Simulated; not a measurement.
# MoH: the cost of one run

Computed with an electronic-structure code (DFT PBE, scalar-relativistic, plane waves, PAW, unless a step names another level, unless a step's input says otherwise).

## (1) The starting structure

The structure is hexagonal, space group P6_3/mmc (No. 194). Conventional cell: a = 2.926 Å, b = 2.926 Å, c = 4.755 Å, α = 90.00°, β = 90.00°, γ = 120.00°. H (site symmetry -3m) is surrounded by 6 Mo at 2.07 Å. Around Mo (site symmetry -6m2) lie 6 H at 2.07 Å.

As a file:

```
H Mo
1.0
     2.92646    0.00000    0.00000
    -1.46323    2.53439    0.00000
     0.00000    0.00000    4.75541
H Mo
2 2
Direct
  0.00000 0.00000 0.50000
  0.00000 0.00000 0.00000
  0.66667 0.33333 0.75000
  0.33333 0.66667 0.25000
```

The cell was relaxed beforehand at this level, from a database cell with other species swapped in; it needn't be the stable form of this composition. At a tolerance of 0.05 Å it has space group P6_3/mmc (No. 194); it has 8.82 Å³/atom, an uncorrected energy of -0.01 eV/atom over the elements.

## (2) Electronic structure at the relaxed geometry

Input file input.yaml:

```yaml
crystal:
  lattice:
    - [2.9264605403, 0.0, 0.0]
    - [-1.4632302701, 2.5343891711, 0.0]
    - [0.0, 0.0, 4.7554144286]
  atoms:
    - { symbol: H, position: [0.0, 0.0, 0.5] }
    - { symbol: H, position: [0.0, 0.0, 0.0] }
    - { symbol: Mo, position: [0.6666666667, 0.3333333333, 0.75] }
    - { symbol: Mo, position: [0.3333333333, 0.6666666667, 0.25] }
basis:
  ecutwfc: 420
kpoints:
  mp_grid: { grid: [18, 18, 10] }
  band_path:
    path:
      - [[0.0, 0.0, 0.0], [0.5, 0.0, 0.0], [0.33333333, 0.33333333, 0.0], [0.0, 0.0, 0.0], [0.0, 0.0, 0.5], [0.5, 0.0, 0.5], [0.33333333, 0.33333333, 0.5], [0.0, 0.0, 0.5]]
      - [[0.5, 0.0, 0.5], [0.5, 0.0, 0.0]]
      - [[0.33333333, 0.33333333, 0.5], [0.33333333, 0.33333333, 0.0]]
    npoints: 14
hamiltonian:
  xc: pbe
scf:
  occupations: { method: gaussian, width: 0.1 }
  n_extra_bands: 10
output:
  forces: true
  stress: true
  eigenvalues: true
  populations: true
  dos: { projected: true, de: 0.02, nscf_kmesh: { grid: [22, 22, 12] } }
  bader: true
  write_density: true
  write_potential: true
  elf: true
  volumetric_format: npy
```

Launch:

```bash
$ dft run input.yaml --threads 1 --pin off --max-ram 2560MiB --backend cpu --events-out ev --progress --plain --runs-dir out
```

What time and memory should one allow on 1 thread of Intel Xeon at 2.50GHz (Skylake/Cascade Lake), shared host?

About 77 s, with a peak of 0.48 GiB.
